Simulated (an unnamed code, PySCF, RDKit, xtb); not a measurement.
**Solving C2H7SZn+, step by step**

Only the formula C2H7SZn+ is given (charge +1). Aim: find the structure of lowest free energy at 298.15 K, then its properties.

Plan: many cheap relaxations first (GFN2-xTB), then density-functional screening, relaxation at PBE0-D3(BJ)/def2-SVP, vibrations and a final energy. The numbers are computed, not measured.

7 further runs of the same task are left out: 7 set aside as unsound or not needed.

## Step 1: Possible bonding patterns

A program enumerates the bonding patterns with one Lewis structure each (two rings at most, one unusual centre or charged pair), with their diastereomers. O–O, O–halogen and N–halogen bonds and N–N–N chains are not drawn. That gives 10 candidates.

| label | SMILES | spin |
| --- | --- | --- |
| c067 | [CH2+][S@H](C)[ZnH] | singlet |
| c127 | C[S+](C)[ZnH] | singlet |
| c138 | [CH2+][Zn-]([CH3])[SH2+] | singlet |
| c201 | CC[SH+][ZnH] | singlet |
| c241 | C[SH+][CH2][ZnH] | singlet |
| c381 | [CH3][Zn][CH2][SH2+] | singlet |
| c420 | C[CH2][Zn][SH2+] | singlet |
| c510 | [SH2+]C[CH2][ZnH] | singlet |
| c555 | C[SH+][Zn][CH3] | singlet |
| c959 | C[C@H]([SH2+])[ZnH] | singlet |

Candidates are built by distance geometry, with a force field where one applies, in up to four conformers (letters a to d). 12 starts with atoms placed at random are added, to find patterns that the rules miss.

## Step 2: First filter: tight binding

All 24 starts are relaxed the same way. One of them, c750 (atoms placed at random), in full:

Contents of start.xyz:

```xyz
11
c750
C      1.041670     0.846040    -1.588700
C      1.540810     1.604500     0.416210
S     -0.224890     1.866990     0.994580
Zn    -0.233040    -0.957020    -0.579710
H     -0.241070    -0.250570    -2.121240
H      0.169570    -2.254780    -0.845120
H      0.905970     1.730970     1.371460
H      1.433810    -1.075140    -1.319510
H      0.946490     2.000880    -1.112910
H     -1.498200     0.814760     0.920210
H      0.921050    -1.827120     0.772080
```

Run with:

```sh
$ xtb start.xyz --gfn 2 --opt --chrg 1
```

Log, cut to the lines that bear on the results:

```text
* xtb version 6.7.1
[...]
          :  # basis functions                  29          :
[...]
          :  # electrons                        22          :
[...]
          :  Hamiltonian                  GFN2-xTB          :
[...]
          :  net charge                          1          :
          :  unpaired electrons                  0          :
[...]
   *** convergence criteria satisfied after 21 iterations ***
[...]
   *** GEOMETRY OPTIMIZATION CONVERGED AFTER 131 ITERATIONS ***
[...]
   *** convergence criteria satisfied after 3 iterations ***
[...]
         ::                     SUMMARY                     ::
         :::::::::::::::::::::::::::::::::::::::::::::::::::::
         :: total energy             -11.213545229797 Eh    ::
         :: gradient norm              0.000179800292 Eh/a0 ::
         :: HOMO-LUMO gap              4.976201561731 eV    ::
         ::.................................................::
         :: SCC energy               -11.330683226437 Eh    ::
         :: -> isotropic ES            0.131640245368 Eh    ::
         :: -> anisotropic ES         -0.005722566888 Eh    ::
         :: -> anisotropic XC          0.007478233501 Eh    ::
         :: -> dispersion             -0.005599698041 Eh    ::
         :: repulsion energy           0.117137996640 Eh    ::
         :: add. restraining           0.000000000000 Eh    ::
         :: total charge               1.000000000000 e     ::
         :::::::::::::::::::::::::::::::::::::::::::::::::::::
[...]
        11        2.0000           -0.5993745             -16.3098 (HOMO)
        12                         -0.4165024             -11.3336 (LUMO)
[...]
          | TOTAL ENERGY              -11.213545229797 Eh   |
          | GRADIENT NORM               0.000179800292 Eh/α |
          | HOMO-LUMO GAP               4.976201561731 eV   |
           -------------------------------------------------
[...]
```

## Step 3: What the search left

22 of the 24 relaxations converged; 2 ended on a minimum already found. 20 distinct structures remain:

| label | start | SMILES after | spin | energy (kcal/mol) | note |
| --- | --- | --- | --- | --- | --- |
| c750 | random | CC[SH+][ZnH] | singlet | 0.0 |  |
| c127a | drawn | C[S+](C)[ZnH] | singlet | 5.5 |  |
| c420a | drawn | [CH3][CH2][Zn].[SH2] ‡ | singlet | 11.7 | loosely bound |
| c555a | drawn | C[SH+][Zn][CH3] | singlet | 15.4 |  |
| c435 | random | [CH2][CH2].[SH2][ZnH] ‡ | singlet | 19.1 | loosely bound |
| c201a | drawn | [CH3][CH2][SH2].[Zn] ‡ | singlet | 25.1 | loosely bound |
| c241a | drawn | C[SH+][CH2][ZnH] | singlet | 32.4 |  |
| c293 | random | [CH3][CH][SH].[ZnH2] ‡ | singlet | 35.3 | fell apart |
| c164 | random and drawn | [CH2][CH2][ZnH].[SH2] ‡ | singlet | 36.5 | loosely bound |
| c959a | drawn | C[C@H]([SH2+])[ZnH] | singlet | 36.9 |  |
| c807 | random | [CH2][CH][SH][ZnH].[H][H] ‡ | singlet | 39.8 | loosely bound |
| c510a | drawn | [SH2+]C[CH2][ZnH] | singlet | 43.0 |  |
| c381a | drawn | [CH3][Zn][CH2][SH2+] | singlet | 53.1 |  |
| c371 | random | [CH][CH].[H][H].[SH2][ZnH] ‡ | singlet | 61.8 | loosely bound |
| c276 | random | [CH3][C]([SH])[ZnH].[H][H] ‡ | singlet | 63.6 | fell apart |
| c969 | random | [CH2][S][CH2][ZnH].[H][H] ‡ | singlet | 65.1 | loosely bound |
| c067a | drawn | [CH2][SH][CH3].[ZnH] ‡ | singlet | 85.5 | fell apart |
| c483 | random | [CH][CH].[SH3].[ZnH2] ‡ | singlet | 89.2 | fell apart |
| c815 | random | [CH][C][SH2].[H][H].[ZnH2] ‡ | singlet | 105.3 | fell apart |
| c128 | random | [H][H].[SH2][C][CH][H][ZnH] ‡ | singlet | 109.5 | loosely bound |

‡ marks the bonded skeleton alone, with all bonds drawn single: no Lewis structure was assigned that passes a check against the bond lengths.

## Step 4: Second filter: single points

A choice of the minima (the low ones first, few conformers of a pattern, up to a cap) and the lowest that fell apart get a single point at r2SCAN-D4/def2-SVP on the tight-binding geometry, and one at HF/STO-3G for comparison. The lowest singlets are also tried as triplets at the same geometry (label ending in t). The first, c750:

Contents of input.yaml:

```yaml
crystal:
  periodic: [false, false, false]
  atoms:
    - symbol: C
      position_ang: [1.396178, 0.502573, -0.663545]
    - symbol: C
      position_ang: [0.180903, 1.360394, -0.378303]
    - symbol: S
      position_ang: [-1.242643, 0.378506, 0.259044]
    - symbol: Zn
      position_ang: [-0.208127, -1.812554, -0.213201]
    - symbol: H
      position_ang: [1.739534, -0.026557, 0.235412]
    - symbol: H
      position_ang: [0.179981, -3.211988, -0.481928]
    - symbol: H
      position_ang: [-0.188608, 1.833319, -1.288804]
    - symbol: H
      position_ang: [2.218829, 1.140763, -0.988331]
    - symbol: H
      position_ang: [1.199141, -0.200889, -1.487904]
    - symbol: H
      position_ang: [-0.903004, 0.402271, 1.555058]
    - symbol: H
      position_ang: [0.389987, 2.133672, 0.359852]
basis:
  gaussian: {orbitals: def2-SVP}
scf: {lower_state_search: off}
total_charge: 1
hamiltonian: {xc: r2scan, dispersion: d4}
```

Run with:

```sh
$ dft run input.yaml --threads 2 --pin off --max-ram 4350MiB --events-out events.jsonl --progress --plain --runs-dir runs
```

Log, cut to the lines that bear on the results:

```text
Warning: RAYON_NUM_THREADS=2 ignored (pool sized by the plan → 2); use --threads N
Functional definition: r2SCAN
  name "r2SCAN"
[...]
1285 factors; their error is unknown
[...]
mean field -61422.02207186 eV, -2257.2176777991 hartree, gradient 9.8e-6 eV, S^2 0.000000; 0 other end points of the search recorded, 0 dependent functions left out
reference -61422.02208516 eV, -2257.2176782876 hartree; 32, 32 occupied and 80, 80 virtual orbitals, 1285 factors
Total energy: -61422.07253292 eV, -2257.2195322088 hartree
Checks for a lower state left out: stability, starts, cluster_reference, orbital_swaps, neighbouring_geometries, increment
```

It took 2.4 s on 2 threads of Intel Xeon at 2.70GHz, shared host.

Relative energies in kcal/mol, each column from its lowest structure that stays in one piece:

| label | SMILES | spin | GFN2-xTB | HF/STO-3G | r2SCAN-D4/def2-SVP |
| --- | --- | --- | --- | --- | --- |
| c555a | C[SH+][Zn][CH3] | singlet | 15.4 | 0.2 | 0.0 |
| c750 | CC[SH+][ZnH] | singlet | 0.0 | 35.8 | 2.9 |
| c127a | C[S+](C)[ZnH] | singlet | 5.5 | 20.1 | 3.0 |
| c420a | [CH3][CH2][Zn].[SH2] ‡ | singlet | 11.7 | 0.0 | 8.1 |
| c435 | [CH2][CH2].[SH2][ZnH] ‡ | singlet | 19.1 | 87.4 | 19.7 |
| c241a | C[SH+][CH2][ZnH] | singlet | 32.4 | 84.7 | 28.5 |
| c164 | [CH2][CH2][ZnH].[SH2] ‡ | singlet | 36.5 | 106.1 | 33.4 |
| c959a | C[C@H]([SH2+])[ZnH] | singlet | 36.9 | 90.5 | 33.6 |
| c201a | [CH3][CH2][SH2].[Zn] ‡ | singlet | 25.1 | 97.8 | 34.9 |
| c293 | [CH3][CH][SH].[ZnH2] ‡ | singlet | 35.3 | 146.7 | 51.8 |
| c807 | [CH2][CH][SH][ZnH].[H][H] ‡ | singlet | 39.8 | 109.0 | 52.3 |
| c555at | C[SH+][Zn][CH3] | triplet | – | – | 85.6 |
| c127at | C[S+](C)[ZnH] | triplet | – | – | 115.8 |
| c750t | CC[SH+][ZnH] | triplet | – | – | 125.4 |

‡ marks the bonded skeleton alone, with all bonds drawn single: no Lewis structure was assigned that passes a check against the bond lengths.

## Step 5: Third filter: density-functional geometries

5 candidates are relaxed at PBE0-D3(BJ)/def2-SVP (chosen among the lowest in one piece). The first, c555a:

Contents of input.yaml:

```yaml
crystal:
  periodic: [false, false, false]
  atoms:
    - {symbol: C, position_ang: [0.858513, -1.858938, -0.744920]}
    - {symbol: C, position_ang: [-1.561933, 2.000702, 0.036747]}
    - {symbol: S, position_ang: [1.787753, -0.875960, 0.487517]}
    - {symbol: Zn, position_ang: [0.005439, 0.997325, 0.770323]}
    - {symbol: H, position_ang: [-0.189272, -1.950451, -0.470968]}
    - {symbol: H, position_ang: [1.322188, -2.839354, -0.808594]}
    - {symbol: H, position_ang: [0.962141, -1.350320, -1.699750]}
    - {symbol: H, position_ang: [1.503527, -1.632623, 1.554791]}
    - {symbol: H, position_ang: [-1.633842, 2.986868, 0.481232]}
    - {symbol: H, position_ang: [-1.401343, 2.083208, -1.035097]}
    - {symbol: H, position_ang: [-2.465320, 1.435506, 0.244335]}
basis:
  gaussian:
    orbitals: def2-SVP
total_charge: 1
hamiltonian:
  xc: {name: PBE0}
  dispersion: d3bj
scf:
  lower_state_search: off
relax:
  f_tol: 0.003
```

Run with:

```sh
$ dft run input.yaml --threads 2 --pin off --max-ram 4350MiB --events-out events.jsonl --progress --plain --runs-dir runs
```

Log, cut to the lines that bear on the results:

```text
Warning: RAYON_NUM_THREADS=2 ignored (pool sized by the plan → 2); use --threads N
[...]
Functional definition: PBE0
  name "PBE0"
[...]
1199 factors; integrals over basis functions are off by at most 3.4e-4 eV
[...]
mean field -61411.52873196 eV, -2256.8320546703 hartree, gradient 5.7e-6 eV, S^2 0.000000; 0 other end points of the search recorded, 0 dependent functions left out
[...]
Atom 7 at     1.168229    -1.345626     1.551418 Å, force     0.000170     0.000605    -0.000081 eV/Å
Atom 8 at    -1.355191     3.014758     0.769155 Å, force    -0.000118    -0.000038    -0.000080 eV/Å
Atom 9 at    -1.702368     2.491332    -0.913857 Å, force     0.000126    -0.000000    -0.000031 eV/Å
Atom 10 at    -2.555309     1.712351     0.463328 Å, force     0.000104    -0.000055     0.000103 eV/Å
Dipole moment:     0.189848    -0.622645     0.029215 e Å
Checks for a lower state left out: stability, starts, cluster_reference, orbital_swaps, neighbouring_geometries, increment
```

It took 28 s on 2 threads of Intel Xeon at 2.70GHz, shared host.

Energy change by step (eV): 0.0000, -0.1873, -0.2347, -0.2575, -0.2676, -0.2720, -0.2727, -0.2728, -0.2728.

After the run. Bond lengths: C1–S3 1.823 Å, C2–Zn4 1.924 Å, S3–Zn4 2.373 Å, C1–H5 1.096 Å, C1–H6 1.098 Å, C1–H7 1.098 Å, S3–H8 1.357 Å, C2–H9 1.100 Å, C2–H10 1.100 Å, C2–H11 1.100 Å. Some angles: C1–S3–Zn4 105.0°, C2–Zn4–S3 179.4°, C1–S3–H8 99.6°, Zn4–S3–H8 98.1°, S3–C1–H5 112.2°, S3–C1–H6 107.2°, S3–C1–H7 106.3°, Zn4–C2–H9 109.1°, Zn4–C2–H10 109.4°, Zn4–C2–H11 109.6°.

## Step 6: After refinement

| label | spin | r2SCAN-D4/def2-SVP (kcal/mol) | PBE0-D3(BJ)/def2-SVP, relaxed (kcal/mol) | time | note |
| --- | --- | --- | --- | --- | --- |
| c555a | singlet | 0.0 | 0.0 | 28 s |  |
| c420a | singlet | 8.1 | 5.3 | 89 s | rearranged to C[CH2][Zn][SH2+] |
| c127a | singlet | 3.0 | 6.1 | 26 s |  |
| c750 | singlet | 2.9 | 6.8 | 53 s |  |
| c435 | singlet | 19.7 | 24.8 | 2.3 min |  |

c555a: Bond lengths: C1–S3 1.823 Å, C2–Zn4 1.924 Å, S3–Zn4 2.373 Å, C1–H5 1.096 Å, C1–H6 1.098 Å, C1–H7 1.098 Å, S3–H8 1.357 Å, C2–H9 1.100 Å, C2–H10 1.100 Å, C2–H11 1.100 Å. Some angles: C1–S3–Zn4 105.0°, C2–Zn4–S3 179.4°, C1–S3–H8 99.6°, Zn4–S3–H8 98.1°, S3–C1–H5 112.2°, S3–C1–H6 107.2°, S3–C1–H7 106.3°, Zn4–C2–H9 109.1°, Zn4–C2–H10 109.4°, Zn4–C2–H11 109.6°.

c420a: Bond lengths: C1–C2 1.520 Å, C2–Zn4 1.951 Å, S3–Zn4 2.439 Å, C1–H5 1.100 Å, C1–H6 1.100 Å, C1–H7 1.103 Å, C2–H8 1.102 Å, C2–H9 1.102 Å, S3–H10 1.357 Å, S3–H11 1.357 Å. Some angles: C1–C2–Zn4 114.6°, C2–Zn4–S3 179.5°, C1–C2–H8 112.4°, C1–C2–H9 112.4°, Zn4–C2–H8 104.9°, Zn4–C2–H9 104.5°, C2–C1–H5 112.8°, C2–C1–H6 112.8°, C2–C1–H7 109.1°, Zn4–S3–H10 98.2°.

c127a: Bond lengths: C1–S3 1.813 Å, C2–S3 1.813 Å, S3–Zn4 2.331 Å, C1–H5 1.099 Å, C1–H6 1.098 Å, C1–H7 1.099 Å, C2–H8 1.099 Å, C2–H9 1.098 Å, C2–H10 1.099 Å, Zn4–H11 1.521 Å. Some angles: C1–S3–C2 103.0°, C1–S3–Zn4 103.9°, C2–S3–Zn4 103.9°, S3–C1–H5 107.2°, S3–C1–H6 112.0°, S3–C1–H7 107.4°, S3–C2–H8 107.4°, S3–C2–H9 112.0°, S3–C2–H10 107.2°, S3–Zn4–H11 179.3°.

c750: Bond lengths: C1–C2 1.510 Å, C2–S3 1.843 Å, S3–Zn4 2.351 Å, C1–H5 1.100 Å, Zn4–H6 1.521 Å, C2–H7 1.101 Å, C1–H8 1.101 Å, C1–H9 1.104 Å, S3–H10 1.358 Å, C2–H11 1.100 Å. Some angles: C1–C2–S3 114.9°, C2–S3–Zn4 100.8°, C1–C2–H7 113.1°, C1–C2–H11 113.1°, S3–C2–H7 103.2°, S3–C2–H11 104.5°, C2–C1–H5 112.3°, C2–C1–H8 109.1°, C2–C1–H9 112.3°, C2–S3–H10 99.0°.

## Step 7: Vibrations and thermal terms

The lowest few in one piece go on as finalists (c435 drops out). Harmonic vibrations at PBE0-D3(BJ)/def2-SVP test each finalist and give the zero-point energy and the thermal terms. The first, c555a:

Contents of input.yaml:

```yaml
crystal:
  periodic: [false, false, false]
  atoms:
    - {symbol: C, position_ang: [1.029884, -2.089828, -0.776741]}
    - {symbol: C, position_ang: [-1.606478, 2.156328, 0.129221]}
    - {symbol: S, position_ang: [1.529900, -0.769791, 0.377349]}
    - {symbol: Zn, position_ang: [-0.202353, 0.847164, 0.251760]}
    - {symbol: H, position_ang: [-0.018295, -2.381869, -0.643013]}
    - {symbol: H, position_ang: [1.699798, -2.942300, -0.605341]}
    - {symbol: H, position_ang: [1.200032, -1.696556, -1.787664]}
    - {symbol: H, position_ang: [1.168229, -1.345626, 1.551418]}
    - {symbol: H, position_ang: [-1.355191, 3.014758, 0.769155]}
    - {symbol: H, position_ang: [-1.702368, 2.491332, -0.913857]}
    - {symbol: H, position_ang: [-2.555309, 1.712351, 0.463328]}
basis:
  gaussian:
    orbitals: def2-SVP
scf:
  lower_state_search: off
hamiltonian:
  xc: pbe0
  dispersion: d3bj
phonons: {}
total_charge: 1
```

Run with:

```sh
$ dft run input.yaml --threads 2 --pin off --max-ram 4350MiB --events-out events.jsonl --progress --plain --runs-dir runs
```

Log, cut to the lines that bear on the results:

```text
Warning: RAYON_NUM_THREADS=2 ignored (pool sized by the plan → 2); use --threads N
[... 2 set-up lines as earlier in the session ...]
[...]
1198 factors; integrals over basis functions are off by at most 3.5e-4 eV
[...]
mean field -61411.80257583 eV, -2256.8421182469 hartree, gradient 6.1e-6 eV, S^2 0.000000; 0 other end points of the search recorded, 0 dependent functions left out
[...]
Atom 10 at    -2.555309     1.712351     0.463328 Å, force     0.000105    -0.000054     0.000101 eV/Å
Dipole moment:     0.189848    -0.622645     0.029215 e Å
Vibrations: 8.30 69.42 87.31 142.11 165.13 267.46 551.57 580.07 695.12 719.94 723.72 797.51 984.89 1085.20 1189.77 1344.94 1410.18 1410.47 1437.66 1448.95 2675.00 3072.62 3091.68 3197.87 3199.56 3219.99 3231.88 cm⁻¹, zero-point energy 2.281826 eV
Checks for a lower state left out: stability, starts, cluster_reference, orbital_swaps, neighbouring_geometries, increment
```

Wall time 3.1 min (2 threads of Intel Xeon at 2.70GHz, shared host).

## Step 8: Zero-point energy and free-energy terms

At 298.15 K and 1 atm, ideal gas, rigid rotor and harmonic oscillator:

| label | SMILES | spin | point group | lowest mode (cm⁻¹) | zero-point (kcal/mol) | G − E (kcal/mol) |
| --- | --- | --- | --- | --- | --- | --- |
| c555a | C[SH+][Zn][CH3] | singlet | C1 | 8 | 52.6 | 30.1 |
| c420a | C[CH2][Zn][SH2+] | singlet | C1 | 16i | 52.0 | 31.5 |
| c127a | C[S+](C)[ZnH] | singlet | Cs | 117 | 52.4 | 32.3 |
| c750 | CC[SH+][ZnH] | singlet | C1 | 58 | 51.9 | 31.5 |

Chiral structures get −RT ln 2 for their mirror image.

c420a keeps an imaginary mode, a small one that points to a nearly free motion; the harmonic terms are rough for it.

## Step 9: The final energy

Each finalist gets a single point at CCSD(T)/def2-SVP + MP2/def2-TZVPP - MP2/def2-SVP.

c555a, CCSD(T)/def2-SVP:

Changes to input.yaml since step 7:

```diff
@@ -17,8 +17,5 @@
     orbitals: def2-SVP
-scf:
-  lower_state_search: off
-hamiltonian:
-  xc: pbe0
-  dispersion: d3bj
-phonons: {}
 total_charge: 1
+correlation:
+  method: ccsd_t
+  frozen_orbitals: {H: 0, Zn: 5, S: 5, C: 1}
```

Run with:

```sh
$ dft run input.yaml --threads 2 --pin off --max-ram 4350MiB --events-out events.jsonl --progress --plain --runs-dir runs
```

Log, cut to the lines that bear on the results:

```text
Warning: RAYON_NUM_THREADS=2 ignored (pool sized by the plan → 2); use --threads N
Functional definition: HF
  name "HF"
[...]
1114 factors; integrals over basis functions are off by at most 1.6e-3 eV
[...]
mean field -61347.90736507 eV, -2254.4940125611 hartree, gradient 7.9e-6 eV, S^2 0.000000; 0 other end points of the search recorded, 0 dependent functions left out
12 core orbitals not correlated: weight in the atoms' cores, before any rotation towards them, 1.000 or more for the frozen orbitals, at most 0.000 for the correlated occupied ones
reference -61347.90736507 eV, -2254.4940125611 hartree; 20, 20 occupied and 80, 80 virtual orbitals, 1114 factors
second order -21.66470324 eV of doubles, -0.00000000 eV of singles
cycle   1  -21.51515852 eV  change    1.5e-1 eV  update   1.2e-1
[...]
cycle   9  -22.30328476 eV  change   -8.8e-7 eV  update   3.1e-5
perturbative correction -0.66293214 eV, -0.0243623070 hartree
Total energy: -61370.87358197 eV, -2255.3380054653 hartree
```

Run time: 15 s. Hardware: 2 threads of Intel Xeon at 2.70GHz, shared host.

## Step 10: c555a at MP2/def2-TZVPP

Contents of input.yaml:

```yaml
basis:
  gaussian: {orbitals: def2-TZVPP}
crystal:
  periodic: [false, false, false]
  atoms:
    - symbol: C
      position_ang: [1.029884, -2.089828, -0.776741]
    - symbol: C
      position_ang: [-1.606478, 2.156328, 0.129221]
    - symbol: S
      position_ang: [1.529900, -0.769791, 0.377349]
    - symbol: Zn
      position_ang: [-0.202353, 0.847164, 0.251760]
    - symbol: H
      position_ang: [-0.018295, -2.381869, -0.643013]
    - symbol: H
      position_ang: [1.699798, -2.942300, -0.605341]
    - symbol: H
      position_ang: [1.200032, -1.696556, -1.787664]
    - symbol: H
      position_ang: [1.168229, -1.345626, 1.551418]
    - symbol: H
      position_ang: [-1.355191, 3.014758, 0.769155]
    - symbol: H
      position_ang: [-1.702368, 2.491332, -0.913857]
    - symbol: H
      position_ang: [-2.555309, 1.712351, 0.463328]
total_charge: 1
correlation: {method: mp2, frozen_orbitals: {H: 0, Zn: 5, S: 5, C: 1}}
```

Run with:

```sh
$ dft run input.yaml --threads 2 --pin off --max-ram 4350MiB --events-out events.jsonl --progress --plain --runs-dir runs
```

Log, cut to the lines that bear on the results:

```text
Warning: RAYON_NUM_THREADS=2 ignored (pool sized by the plan → 2); use --threads N
[... 2 set-up lines as earlier in the session ...]
[...]
1592 factors; integrals over basis functions are off by at most 1.2e-3 eV
[...]
mean field -61360.75438524 eV, -2254.9661318443 hartree, gradient 2.5e-6 eV, S^2 0.000000; 0 other end points of the search recorded, 0 dependent functions left out
12 core orbitals not correlated: weight in the atoms' cores, before any rotation towards them, 1.000 or more for the frozen orbitals, at most 0.000 for the correlated occupied ones
reference -61360.75438524 eV, -2254.9661318443 hartree; 20, 20 occupied and 234, 234 virtual orbitals, 1592 factors
second order -37.18079905 eV of doubles, -0.00000000 eV of singles
Total energy: -61397.93518428 eV, -2256.3325010073 hartree
```

It took 7.8 s on 2 threads of Intel Xeon at 2.70GHz, shared host; peak memory 0.66 GiB.

## Step 11: c420a at CCSD(T)/def2-SVP

Contents of input.yaml:

```yaml
basis:
  gaussian: {orbitals: def2-SVP}
crystal:
  periodic: [false, false, false]
  atoms:
    - {symbol: C, position_ang: [-1.159244, 2.210284, 1.290806]}
    - {symbol: C, position_ang: [-0.208982, 1.097308, 0.878663]}
    - {symbol: S, position_ang: [3.941289, 1.645003, 2.201087]}
    - {symbol: Zn, position_ang: [1.633057, 1.340165, 1.474697]}
    - {symbol: H, position_ang: [-1.250178, 2.310428, 2.382166]}
    - {symbol: H, position_ang: [-0.872072, 3.189052, 0.879975]}
    - {symbol: H, position_ang: [-2.167658, 1.985765, 0.905792]}
    - {symbol: H, position_ang: [-0.510010, 0.116364, 1.281332]}
    - {symbol: H, position_ang: [-0.134011, 0.993472, -0.216342]}
    - {symbol: H, position_ang: [3.743850, 1.499079, 3.535844]}
    - {symbol: H, position_ang: [4.365333, 0.367453, 2.028226]}
total_charge: 1
correlation: {method: ccsd_t, frozen_orbitals: {H: 0, Zn: 5, S: 5, C: 1}}
```

Run with:

```sh
$ dft run input.yaml --threads 2 --pin off --max-ram 4350MiB --events-out events.jsonl --progress --plain --runs-dir runs
```

Log, cut to the lines that bear on the results:

```text
Warning: RAYON_NUM_THREADS=2 ignored (pool sized by the plan → 2); use --threads N
[... 2 set-up lines as earlier in the session ...]
[...]
1115 factors; integrals over basis functions are off by at most 1.5e-3 eV
[...]
mean field -61347.64884239 eV, -2254.4845120280 hartree, gradient 1.2e-6 eV, S^2 0.000000; 0 other end points of the search recorded, 0 dependent functions left out
12 core orbitals not correlated: weight in the atoms' cores, before any rotation towards them, 1.000 or more for the frozen orbitals, at most 0.000 for the correlated occupied ones
reference -61347.64884239 eV, -2254.4845120280 hartree; 20, 20 occupied and 80, 80 virtual orbitals, 1115 factors
second order -21.73955703 eV of doubles, -0.00000000 eV of singles
cycle   1  -21.59920894 eV  change    1.4e-1 eV  update   1.2e-1
[...]
cycle   9  -22.39294789 eV  change   -1.9e-5 eV  update   3.6e-5
perturbative correction -0.66879922 eV, -0.0245779181 hartree
Total energy: -61370.71058950 eV, -2255.3320156026 hartree
```

It took 16 s on 2 threads of Intel Xeon at 2.70GHz, shared host.

[end of part 1 of 2]
